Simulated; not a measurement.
**WBr3: one candidate structure**

Aim: relax WBr3 from this start, TiAl3 (D0_22) type (I4/mmm, No. 139), and see where it ends.

Program: an electronic-structure code. Level of theory: DFT PBE, scalar-relativistic, plane waves, PAW. These are calculated values, not measurements.

2 further runs of the same task are left out: 2 set aside as unsound or not needed.

## 1. The system as given

Symmetry: I4/mmm, No. 139, tetragonal system. The conventional cell has a = 4.553 Å, b = 4.553 Å, c = 10.170 Å, α = 90.00°, β = 90.00°, γ = 90.00°. W (site symmetry 4/mmm) is surrounded by 12 Br at 3.22 to 3.41 Å. Br (site symmetry 4/mmm) has 4 W at 3.22 Å as nearest neighbours. Br (site symmetry -4m2) is surrounded by 8 Br at 3.22 to 3.41 Å and 4 W at 3.41 Å.

Structure file:

```
CELL_PARAMETERS angstrom
-2.27651 2.27651 5.08518
2.27651 -2.27651 5.08518
2.27651 2.27651 -5.08518
ATOMIC_POSITIONS crystal
W 0.00000 0.00000 0.00000
Br 0.50000 0.50000 0.00000
Br 0.25000 0.75000 0.50000
Br 0.75000 0.25000 0.50000
```

This is candidate A: TiAl3 (D0_22) type (I4/mmm, No. 139).

## 2. Probe: one point at the start (candidate A)

File input.yaml:

```yaml
crystal:
  lattice:
    - [-2.2765055449, 2.2765055449, 5.0851812171]
    - [2.2765055449, -2.2765055449, 5.0851812171]
    - [2.2765055449, 2.2765055449, -5.0851812171]
  atoms:
    - { symbol: W, position: [0.0, 0.0, 0.0] }
    - { symbol: Br, position: [0.5, 0.5, 0.0] }
    - { symbol: Br, position: [0.25, 0.75, 0.5] }
    - { symbol: Br, position: [0.75, 0.25, 0.5] }
basis:
  ecutwfc: 420
kpoints:
  mp_grid: { grid: [6, 6, 6] }
hamiltonian:
  xc: pbe
scf:
  occupations: { method: gaussian, width: 0.1 }
  lower_state_search: "off"
output:
  forces: true
  stress: true
  eigenvalues: true
```

Started as:

```sh
$ dft run input.yaml --threads 1 --pin off --max-ram 2560MiB --backend cpu --events-out ev --progress --plain --runs-dir out
```

What it wrote, shortened:

```text
[...]
SCF converged after 7 iterations
Free energy (F): -18728.206628 eV
[...]
E sigma→0 (E₀):  -18728.179163 eV
Entropy (-TS):   -0.054930 eV (-13.733 meV/atom)
Fermi energy:    7.099145 eV
[...]
--- Forces (eV/Å), atoms counted from 1 ---
  atom   1  W      0.00000000     0.00000000     0.00000000
  atom   2  Br    -0.00000000     0.00000000     0.00000000
  atom   3  Br    -0.00000000    -0.00000000     0.00000000
  atom   4  Br     0.00000000    -0.00000000     0.00000000
[...]
--- Stress (GPa, compression-positive) ---
       -4.556905       0.000000      -0.000000
        0.000000      -4.556905       0.000000
        0.000000       0.000000     -13.179610
  P = ⅓ Tr σ = -7.4311 GPa (-74.311 kbar)
--- Band table (eV; the first three rows and the last of 30) ---
  k-point 0: bands = ["-68.0111", "-32.2698", "-32.1003", "-32.1003", "-8.7743", "-7.4724", "-6.9346", "2.2102", "2.9692", "2.9692", "3.8273", "3.8273", "3.9744", "5.9831", "6.0576", "6.4215", "6.4215", "6.6036", "6.7190", "7.3176", "7.3176", "7.5199"]
[...]
```

Run time: 3.1 s. Hardware: 1 thread of Intel Xeon Platinum 8488C (Sapphire Rapids), shared host; peak memory 0.44 GiB.

Read-out: pressure -7.4 GPa, largest force 0.00 eV/Å, gap on this mesh none (metal). By this gap the next run takes a mesh of 14×14×14.

## 3. Full relaxation (candidate A)

File input.yaml:

```yaml
crystal:
  lattice:
    - [-2.2765055449, 2.2765055449, 5.0851812171]
    - [2.2765055449, -2.2765055449, 5.0851812171]
    - [2.2765055449, 2.2765055449, -5.0851812171]
  atoms:
    - { symbol: W, position: [0.0, 0.0, 0.0], spin: 3.44 }
    - { symbol: Br, position: [0.5, 0.5, 0.0], spin: -0.12 }
    - { symbol: Br, position: [0.25, 0.75, 0.5], spin: -0.31 }
    - { symbol: Br, position: [0.75, 0.25, 0.5], spin: -0.31 }
basis:
  ecutwfc: 420
kpoints:
  mp_grid: { grid: [14, 14, 14] }
hamiltonian:
  xc: pbe
scf:
  occupations: { method: gaussian, width: 0.1 }
output:
  forces: true
  stress: true
  eigenvalues: true
  populations: true
  write_density: true
  write_potential: true
  elf: true
  volumetric_format: npy
magnetization:
  spin_polarized: true
relax:
  adjacent_minimum: "off"
  f_tol: 0.01
  max_steps: 80
  cell: { stress_tol: 0.05 }
```

Started as:

```sh
$ dft run input.yaml --threads 1 --pin off --max-ram 2560MiB --backend cpu --events-out ev --progress --plain --runs-dir out
```

What it wrote:

```text
Warning: RAYON_NUM_THREADS=1 ignored (pool sized by the plan → 1); use --threads N
Engine: dft, x86_64-unknown-linux-gnu
Pseudopotentials: kind: paw
Pseudopotential: W, paw, valence charge 14, recommended cutoff 420 eV (normal), W.paw
Pseudopotential: Br, paw, valence charge 7, recommended cutoff 420 eV (normal), Br.paw
Functional definition: PBE
  parameter kappa = 0.804
  parameter beta = 0.06672455060314922
  exchange = pbe_x(kappa = kappa, mu = beta*pi^2/3)
  correlation = pbe_c(beta = beta)
Crystal: 4 atoms, lattice volume = 105.415 Å³
Basis set: ecut = 420 eV, 2033 PW (Γ), exchange–correlation on 90×90×90 points (8 copies of the dense FFT grid, shifted against one another)
Bands: 24, of which v1, the nominal top of the filled ones, is band 18 counted from 1 (17 counted from 0)
Symmetry: 16 space group operations
Space group: I4/mmm (ITA 139), of the structure as read, at distance tolerance 4.7e-5 Å
Magnetic group: BNS 139.531 (UNI 1191), of the structure as read, at distance tolerance 4.7e-5 Å
k-points: 244 of 2744
Non-local potential: W, projectors of the file, l = 0: 3, l = 1: 2, l = 2: 2, l = 3: 1
Non-local potential: Br, projectors of the file, l = 0: 2, l = 1: 2, l = 2: 2
PAW form: soft (Blöchl's): semilocal exchange-correlation on the pseudo side does not see the compensation charge
PAW one-centre angular grid: W, 590 points (default); XC on 64 Gauss nodes
PAW one-centre angular grid: Br, 110 points (default); XC on 64 Gauss nodes
Initial density: superposition of atomic densities (chi_scale 0.1, normalization cell, long waves kept (reshape's long-wave potential 0.00 eV rms))
Starting moments: Σ|m| = 4.18 μB on 4 of 4 sites
Initial wavefunctions: pseudopotential atomic-orbital guess
Functional: x = pbe(κ = 0.804, μ = 0.2195149727645171), c = pbe(β = 0.06672455060314922)
iter 1 solved again at ethr=5.53e-4 eV; its pass at ethr=3.10e-3 eV (dr2=1.94e-1 eV) is discarded
SCF iter   1: F=—  HF=-18728.846962 eV  |F-HF|=—  |Δ(HF+E_count)|=         —  Δρ=8.61e-3 (↑8.61e-3 ↓8.41e-3)  dr2=1.93e-1  dr2_m=1.53e-2  M=2.997 μB ∫|m|=4.002 μB  β_m=0.30  ethr=5.53e-4  ⟨swp⟩=1.0  Hψ=74638  notcnv=0
Mixer restart at iter 1: flushing history
preconditioner: auto → Kerker (q_TF=auto, 2.270 Å⁻¹)  [metal: Δε(μ)=0.006 eV  Ē_g=7.802 eV  σ=0.100 eV  W_gap=0.03  n_scr=14 (ndim 8)  ℏωp=18.8 eV  f_vac=0.000  D(μ)=5.48/eV (n_scr^D=44)]
spin=Collinear: Kerker preconditioning applied to the charge; magnetization (m = ρ↑ − ρ↓) channel mixes plain (no charge-response kernel on spin).
SCF iter   2: F=—  HF=-18729.003161 eV  |F-HF|=—  |Δ(HF+E_count)|=         —  Δρ=7.10e-3 (↑7.10e-3 ↓6.80e-3)  dr2=1.33e-1  dr2_m=1.27e-2  M=3.010 μB ∫|m|=4.119 μB  β_m=0.30  ethr=5.50e-4  ⟨swp⟩=1.0  Hψ=11716  notcnv=0
Mixer restart at iter 2: flushing history
SCF iter   3: F=—  HF=-18729.087178 eV  |F-HF|=—  |Δ(HF+E_count)|=   8.40e-2  Δρ=5.58e-3 (↑5.58e-3 ↓5.43e-3)  dr2=9.37e-2  dr2_m=8.33e-3  M=3.012 μB ∫|m|=4.166 μB  β_m=0.57  ethr=3.81e-4  ⟨swp⟩=1.0  Hψ=11712  notcnv=0
SCF iter   4: F=—  HF=-18729.183058 eV  |F-HF|=—  |Δ(HF+E_count)|=   9.59e-2  Δρ=1.40e-3 (↑1.40e-3 ↓1.14e-3)  dr2=4.46e-3  dr2_m=8.10e-4  M=3.018 μB ∫|m|=4.369 μB  β_m=0.79  ethr=2.68e-4  ⟨swp⟩=2.2  Hψ=20424  notcnv=0
SCF iter   5: F=—  HF=-18729.190570 eV  |F-HF|=—  |Δ(HF+E_count)|=   7.51e-3  Δρ=1.09e-3 (↑1.09e-3 ↓2.90e-4)  dr2=3.36e-3  dr2_m=2.43e-4  M=3.022 μB ∫|m|=4.442 μB  β_m=0.90  ethr=1.27e-5  ⟨swp⟩=2.3  Hψ=21127  notcnv=0  defer=6
SCF iter   6: F=—  HF=-18729.191707 eV  |F-HF|=—  |Δ(HF+E_count)|=   1.14e-3  Δρ=2.76e-4 (↑2.76e-4 ↓1.71e-4)  dr2=1.95e-4  dr2_m=1.87e-5  M=3.020 μB ∫|m|=4.446 μB  β_m=0.95  ethr=9.61e-6  ⟨swp⟩=2.4  Hψ=16856  notcnv=0  defer=56
SCF iter   7: F=—  HF=-18729.191781 eV  |F-HF|=—  |Δ(HF+E_count)|=   7.45e-5  Δρ=7.88e-5 (↑7.88e-5 ↓7.10e-5)  dr2=5.24e-5  dr2_m=1.08e-6  M=3.019 μB ∫|m|=4.444 μB  β_m=0.97  ethr=5.56e-7  ⟨swp⟩=2.2  Hψ=17907  notcnv=0  defer=56
SCF iter   8: F=—  HF=-18729.191794 eV  |F-HF|=—  |Δ(HF+E_count)|=   1.23e-5  Δρ=5.15e-5 (↑5.15e-5 ↓2.85e-5)  dr2=1.83e-5  dr2_m=4.78e-7  M=3.019 μB ∫|m|=4.446 μB  β_m=0.99  ethr=1.50e-7  ⟨swp⟩=1.3  Hψ=12975  notcnv=0  defer=56
SCF iter   9: F=—  HF=-18729.191794 eV  |F-HF|=—  |Δ(HF+E_count)|=   5.23e-7  Δρ=9.75e-6 (↑9.75e-6 ↓7.92e-6)  dr2=1.06e-6  dr2_m=1.10e-8  M=3.019 μB ∫|m|=4.448 μB  β_m=0.99  ethr=5.22e-8  ⟨swp⟩=1.5  Hψ=13539  notcnv=0  defer=56
SCF iter  10: F=—  HF=-18729.191794 eV  |F-HF|=—  |Δ(HF+E_count)|=   3.83e-8  Δρ=8.17e-6 (↑8.17e-6 ↓3.08e-6)  dr2=3.89e-7  dr2_m=9.41e-9  M=3.019 μB ∫|m|=4.448 μB  β_m=1.00  ethr=3.03e-9  ⟨swp⟩=2.3  Hψ=16829  notcnv=0  defer=56
SCF iter  11: F=—  HF=-18729.191794 eV  |F-HF|=—  |Δ(HF+E_count)|=   1.96e-9  Δρ=1.17e-6 (↑1.17e-6 ↓7.62e-7)  dr2=5.00e-9  dr2_m=2.50e-10  M=3.019 μB ∫|m|=4.448 μB  β_m=1.00  ethr=1.11e-9  ⟨swp⟩=1.9  Hψ=15244  notcnv=0  defer=56
SCF iter  12: F=-18729.191794 eV  HF=-18729.191794 eV  |F-HF|=1.46e-11  |Δ(HF+E_count)|=   2.37e-9  Δρ=3.38e-7 (↑3.38e-7 ↓2.80e-7)  dr2=4.38e-10  dr2_m=2.93e-11  M=3.019 μB ∫|m|=4.448 μB  ethr=1.43e-11  ⟨swp⟩=6.4  Hψ=70117  notcnv=0
the search or the solves at the SCF's close seem to have found levels that the self-consistency loop had missed (the run counts 2). By its estimate they hold under 1e-12 electrons; where the run keeps them, the occupations were computed again with them
SCF 1 converged in 12 iterations: F = -18729.191794 eV  dr2 = 4.38e-10
relax step   1: F+E_penalty+E_count = -18729.19179411 eV  Δ(F+E_penalty+E_count) = +0.000e0 eV  max|allowed force component| = 1.388e-17 eV/Å  Δτ_max = 0.0000 Å  P = -3.925 GPa  Ω = 105.415 Å³  (12 SCF iters, dr2 threshold 1.00e-7 eV, accepted)
[... from here on, the SCF cycles and remarks between the steps are left out ...]
relax step   2: F+E_penalty+E_count = -18729.40818076 eV  Δ(F+E_penalty+E_count) = -2.164e-1 eV  max|allowed force component| = 2.429e-17 eV/Å  Δτ_max = 0.0000 Å  P = -1.526 GPa  Ω = 97.006 Å³  energy of the carried Pulay correction = +1.095e-3 eV  (9 SCF iters, dr2 threshold 4.00e-7 eV, accepted)
relax step   3: F+E_penalty+E_count = -18729.58846694 eV  Δ(F+E_penalty+E_count) = -1.803e-1 eV  max|allowed force component| = 1.735e-17 eV/Å  Δτ_max = 0.0000 Å  P = +0.190 GPa  Ω = 92.134 Å³  energy of the carried Pulay correction = +1.779e-3 eV  (9 SCF iters, dr2 threshold 4.00e-7 eV, accepted)
relax step   4: F+E_penalty+E_count = -18729.78901963 eV  Δ(F+E_penalty+E_count) = -2.006e-1 eV  max|allowed force component| = 1.381e-30 eV/Å  Δτ_max = 0.0000 Å  P = +0.709 GPa  Ω = 90.155 Å³  energy of the carried Pulay correction = +2.078e-3 eV  (8 SCF iters, dr2 threshold 4.00e-7 eV, accepted)
relax step   5: F+E_penalty+E_count = -18729.97000719 eV  Δ(F+E_penalty+E_count) = -1.810e-1 eV  max|allowed force component| = 8.674e-18 eV/Å  Δτ_max = 0.0000 Å  P = +0.415 GPa  Ω = 89.791 Å³  energy of the carried Pulay correction = +2.149e-3 eV  (11 SCF iters, dr2 threshold 4.00e-7 eV, accepted)
relax step   6: F+E_penalty+E_count = -18730.10110001 eV  Δ(F+E_penalty+E_count) = -1.311e-1 eV  max|allowed force component| = 1.041e-17 eV/Å  Δτ_max = 0.0000 Å  P = +0.469 GPa  Ω = 88.943 Å³  energy of the carried Pulay correction = +2.290e-3 eV  (9 SCF iters, dr2 threshold 4.00e-7 eV, accepted)
relax step   7: F+E_penalty+E_count = -18730.17592362 eV  Δ(F+E_penalty+E_count) = -7.482e-2 eV  max|allowed force component| = 1.214e-17 eV/Å  Δτ_max = 0.0000 Å  P = -0.020 GPa  Ω = 89.140 Å³  energy of the carried Pulay correction = +2.282e-3 eV  (10 SCF iters, dr2 threshold 4.00e-7 eV, accepted)
relax step   8: F+E_penalty+E_count = -18730.17666986 eV  Δ(F+E_penalty+E_count) = -7.462e-4 eV  max|allowed force component| = 6.939e-18 eV/Å  Δτ_max = 0.0000 Å  P = -0.004 GPa  Ω = 89.100 Å³  energy of the carried Pulay correction = +2.290e-3 eV  (4 SCF iters, dr2 threshold 1.79e-7 eV, accepted)
relax step   9: F+E_penalty+E_count = -18730.17750697 eV  Δ(F+E_penalty+E_count) = -8.371e-4 eV  max|allowed force component| = 2.082e-17 eV/Å  Δτ_max = 0.0000 Å  P = +0.023 GPa  Ω = 89.100 Å³  stress off target by 4.48e-2 GPa  SCF on the basis re-selected at this cell (its energy is not comparable with the rows above)  (9 SCF iters)
basis re-selected at this cell: Δ(F+E_penalty+E_count) = -8.371e-4 eV, ΔP = +0.026 GPa vs the last step (what re-selecting the basis moved, of the pressure what is left beyond the Pulay correction that the steps carried, after the strain that the cell walked since its last selection, with what the two solves' SCF thresholds leave and, on support functions, any second-order correction that the steps lacked; it is no measure of the basis error at this ecutwfc). The dense FFT grid was sized anew with the basis: this SCF ran on 36×36×36 points, the steps before it on 45×45×45, so part of this shift can come from that change (see relax.cell in the input reference). This SCF's stress stands 4.48e-2 GPa from its target on what of the cell is left free (relax.cell.stress_tol is 5.00e-2 GPa) and its largest allowed force component is 2.08e-17 eV/Å (relax.f_tol is 1.00e-2 eV/Å): within both
SCF converged after 9 iterations
Magnetization: 3.0000 μB (19.0000 up, 16.0000 down)
Absolute magnetization: 3.4101 μB (∫|ρ↑−ρ↓|, with the PAW one-centre terms)
Spin contamination: 0.1262 ħ² per cell (⟨S²⟩ above its minimum at these occupations)
Per-site moments (μB) at R_I (Å): [(2.6236576180915896, 1.2664004226152634), (0.019267625707098775, 1.266400422615263), (-0.09558126912394085, 1.266400422615263), (-0.09558126912394083, 1.266400422615263)]
Free energy (F): -18730.177507 eV
Harris-Foulkes:  -18730.177507 eV  (|F-HF|=7.28e-12)
Internal energy: -18730.165881 eV  (E = F + TS)
E sigma→0 (E₀):  -18730.171694 eV
Entropy (-TS):   -0.011626 eV (-2.907 meV/atom)
Fermi energy:    9.679601 eV
--- Per-component energies (eV) ---
  E_band       = -207.940562
  E_kinetic    = 845.684759
  E_local      = -1498.384576  (includes V_loc(G=0)·N_el)
  E_nonlocal   = 216.145976
  E_hartree    = 466.870202
  E_xc         = -1054.610485
  E_vxc        = -542.484277  (∫ρ·V_xc dr)
  E_paw        = -15304.717614  (= ΣΔE_a)
  E_vpaw       = -162.642806  (= ΣTr[D̂ρ^β])
  E_aug_tail   = -0.000046  (compensation charges beyond the density's cutoff)
  E_ewald      = -2401.154097
  E_smearing   = -0.011626  (= −TS)
  E_closure    = 0.000000  (closes the sum)
  Σ components = -18730.177507   (vs F -18730.177507, Δ=0.00e0)
--- Forces (eV/Å), atoms counted from 1 ---
  atom   1  W      0.00000000     0.00000000    -0.00000000
  atom   2  Br    -0.00000000    -0.00000000     0.00000000
  atom   3  Br     0.00000000    -0.00000000    -0.00000000
  atom   4  Br    -0.00000000    -0.00000000     0.00000000
  max |Σ_I F_I| component: 4.16e-17 eV/Å
--- Stress (GPa, compression-positive) ---
        0.044843      -0.000000      -0.000000
       -0.000000       0.044843       0.000000
       -0.000000       0.000000      -0.021506
  P = ⅓ Tr σ = 0.0227 GPa (0.227 kbar)
--- Band table (eV; the first three rows and the last of 488) ---
  k-point 0 ↑: bands = ["-65.7421", "-30.1278", "-30.1266", "-30.1266", "-7.3754", "-5.6131", "-4.1055", "4.1141", "4.1141", "4.1200", "5.5407", "5.5540", "5.5540", "7.7301", "7.7301", "7.7312", "7.8255", "7.8295", "9.1418", "10.2844", "10.2844", "10.2904", "15.9362", "15.9547"]
  k-point 1 ↑: bands = ["-65.7421", "-30.1278", "-30.1267", "-30.1266", "-7.3408", "-5.6345", "-4.1396", "4.0381", "4.0439", "4.2200", "5.4348", "5.6676", "5.6816", "7.3085", "7.6610", "7.6618", "7.8423", "8.0171", "9.6216", "10.2596", "10.3499", "10.3547", "15.3794", "15.9097"]
  k-point 2 ↑: bands = ["-65.7421", "-30.1279", "-30.1269", "-30.1267", "-7.2393", "-5.6934", "-4.2401", "3.8732", "3.8787", "4.5290", "5.1472", "5.9666", "5.9826", "6.6866", "7.5077", "7.5084", "7.8872", "8.4420", "10.1796", "10.4512", "10.4912", "10.4934", "14.4924", "15.8574"]
  k-point 243 ↓: bands = ["-64.5223", "-28.4793", "-28.4764", "-28.4764", "-6.4614", "-6.0999", "-5.0971", "3.4187", "3.4187", "3.8875", "6.4860", "6.4860", "7.0680", "7.2910", "8.8877", "8.8877", "10.0886", "10.3822", "10.5222", "11.0227", "11.0227", "12.8407", "16.3050", "16.4264"]
--- Relaxed structure (8 steps of the walk, 8 accepted, 1 SCFs on fresh bases) ---
  F+E_penalty+E_count = -18730.17750697 eV   max|allowed force component| = 2.082e-17 eV/Å   (the final SCF, on the basis selected at the relaxed cell)
  cell:  # Å, volume = 89.1001 Å³
    - [-2.505119912889682, 2.505119912889682, 3.549452147933933]
    - [2.505119912889682, -2.505119912889682, 3.549452147933933]
    - [2.505119912889682, 2.505119912889682, -3.549452147933933]
  atoms:
    - { symbol: W, position: [-8.377506080269128e-36, 8.641689805240794e-36, -1.0905504159647133e-35] }
    - { symbol: Br, position: [0.5000000000000001, 0.5000000000000001, -1.383880737414558e-34] }
    - { symbol: Br, position: [0.25000000000000006, 0.75, 0.5] }
    - { symbol: Br, position: [0.75, 0.25000000000000006, 0.5] }
--- Löwdin populations: 4 sites ---
  site symbol       q [e]    m [muB]
     0      W     13.2185     3.1680
     1     Br      7.3782     0.0186
     2     Br      7.0780    -0.1140
     3     Br      7.0780    -0.1140
  spilling = 0.007063 (of n_electrons = 35.000000)
```

Wall time 10 min (1 thread of Intel Xeon Platinum 8488C (Sapphire Rapids), shared host); peak memory 1.2 GiB.

The steps of the relaxation:

| step | E - E(step 1) (eV/cell) | largest force component (eV/Å) | pressure (GPa) | volume (Å³) |
| --- | --- | --- | --- | --- |
| 1 | 0.0000 | 0.0000 | -3.92 | 105.42 |
| 2 | -0.2164 | 0.0000 | -1.53 | 97.01 |
| 3 | -0.3967 | 0.0000 | 0.19 | 92.13 |
| 4 | -0.5972 | 0.0000 | 0.71 | 90.16 |
| 5 | -0.7782 | 0.0000 | 0.41 | 89.79 |
| 6 | -0.9093 | 0.0000 | 0.47 | 88.94 |
| 7 | -0.9841 | 0.0000 | -0.02 | 89.14 |
| 8 | -0.9849 | 0.0000 | 0.00 | 89.10 |
| 9 | -0.9857 | 0.0000 | 0.02 | 89.10 |

Step 1 is the start. Step 9 repeats the geometry before it on a plane-wave basis chosen anew for that cell, so its energy need not be comparable with the rows above.

Lengths and angles in the start's conventional setting:

|  | before | after | change |
| --- | --- | --- | --- |
| a (Å) | 4.553 | 5.010 | +10.0 % |
| b (Å) | 4.553 | 5.010 | +10.0 % |
| c (Å) | 10.170 | 7.099 | -30.2 % |
| volume (Å³/atom) | 26.35 | 22.28 | -15.5 % |
| shortest distance (Å) | 3.219 | 3.070 | -4.6 % |
| space group (0.01 Å) | I4/mmm | Fm-3m | changed |

The run keeps the 16 symmetry operations of the start, so it could not have lowered the symmetry.

By site:

```
atom  moment in the atom's sphere (μB)  Löwdin electrons
  W1                              2.62             13.22
 Br2                              0.02              7.38
 Br3                             -0.10              7.08
 Br4                             -0.10              7.08
```

The Löwdin counts miss 0.25 of the 35 electrons, which the atomic orbitals do not span, so they are no charges.

Axes a, b and c in the maps are those of this run's conventional cell (a, b, c = 7.086, 7.086, 7.099 Å).

Density in a lattice plane of the grid's cell (edges 7.09 and 7.10 Å, at 0.000 of the third edge), which holds W and Br.

Values in e/Å³, 12 rows by 12 columns:
```
4.04 1.43 0.18 0.08 0.21 0.93 1.18 0.93 0.21 0.08 0.18 1.43
0.30 0.18 0.10 0.07 0.09 0.21 0.34 0.21 0.09 0.07 0.10 0.18
0.09 0.08 0.07 0.08 0.07 0.08 0.09 0.08 0.07 0.08 0.07 0.08
0.34 0.21 0.09 0.07 0.10 0.18 0.30 0.18 0.10 0.07 0.09 0.21
1.18 0.93 0.21 0.08 0.18 1.43 4.04 1.43 0.18 0.08 0.21 0.93
0.07 1.18 0.34 0.09 0.30 4.05 3.58 4.05 0.30 0.09 0.34 1.18
1.18 0.93 0.21 0.08 0.18 1.43 4.04 1.43 0.18 0.08 0.21 0.93
0.34 0.21 0.09 0.07 0.10 0.18 0.30 0.18 0.10 0.07 0.09 0.21
0.09 0.08 0.07 0.08 0.07 0.08 0.09 0.08 0.07 0.08 0.07 0.08
0.30 0.18 0.10 0.07 0.09 0.21 0.34 0.21 0.09 0.07 0.10 0.18
4.04 1.43 0.18 0.08 0.21 0.93 1.18 0.93 0.21 0.08 0.18 1.43
3.58 4.05 0.30 0.09 0.34 1.18 0.07 1.18 0.34 0.09 0.30 4.05
```
Columns run along the first of these edges and rows up along the second, over one cell in 12 and 12 even steps from the bottom left corner. Atoms in the plane (fractional): W at (0.00, 0.00), W at (0.50, 0.50), Br at (0.00, 0.50), Br at (0.50, 0.00).

ELF in the same plane.

Ten even steps from '0' (0.00) to '9' (0.86):
```
578532137993139973123587
874221014899999841012247
542111001478987410011124
221110000124442100001112
110000000001110000000001
442100001112221110000124
987410011124542111001478
999841012247874221014899
139973123587578532137993
007983124784048742138970
139973123587578532137993
999841012247874221014899
987410011124542111001478
442100001112221110000124
110000000001110000000001
221110000124442100001112
542111001478987410011124
874221014899999841012247
578532137993139973123587
048742138970007983124784
```
Columns run along the first of these edges and rows up along the second, over one cell in 24 and 20 even steps from the bottom left corner. Atoms in the plane (fractional): W at (0.00, 0.00), W at (0.50, 0.50), Br at (0.00, 0.50), Br at (0.50, 0.00).

Both are smooth fields of the valence electrons: close to the nuclei they are not physical.

Spin density (up less down) in a lattice plane of the grid's cell (edges 7.09 and 7.10 Å, at 0.000 of the third edge), which holds W and Br.

Values in e/Å³, 12 rows by 12 columns:
```
0.70 0.36 0.09 0.01 0.00 0.00 0.00 0.00 0.00 0.01 0.09 0.36
0.19 0.09 0.02 0.00 0.00 0.00 0.00 0.00 0.00 0.00 0.02 0.09
0.02 0.01 0.00 0.00 0.00 0.01 0.02 0.01 0.00 0.00 0.00 0.01
0.00 0.00 0.00 0.00 0.02 0.09 0.19 0.09 0.02 0.00 0.00 0.00
0.00 0.00 0.00 0.01 0.09 0.36 0.70 0.36 0.09 0.01 0.00 0.00
0.00 0.00 0.00 0.02 0.19 0.70 0.36 0.70 0.19 0.02 0.00 0.00
0.00 0.00 0.00 0.01 0.09 0.36 0.70 0.36 0.09 0.01 0.00 0.00
0.00 0.00 0.00 0.00 0.02 0.09 0.19 0.09 0.02 0.00 0.00 0.00
0.02 0.01 0.00 0.00 0.00 0.01 0.02 0.01 0.00 0.00 0.00 0.01
0.19 0.09 0.02 0.00 0.00 0.00 0.00 0.00 0.00 0.00 0.02 0.09
0.70 0.36 0.09 0.01 0.00 0.00 0.00 0.00 0.00 0.01 0.09 0.36
0.36 0.70 0.19 0.02 0.00 0.00 0.00 0.00 0.00 0.02 0.19 0.70
```
Columns run along the first of these edges and rows up along the second, over one cell in 12 and 12 even steps from the bottom left corner. Atoms in the plane (fractional): W at (0.00, 0.00), W at (0.50, 0.50), Br at (0.00, 0.50), Br at (0.50, 0.00).

The highest ELF values outside the cores: 0.90 in the shell around Br, 0.8 Å from Br.

(Part 1 of 2 ends here.)
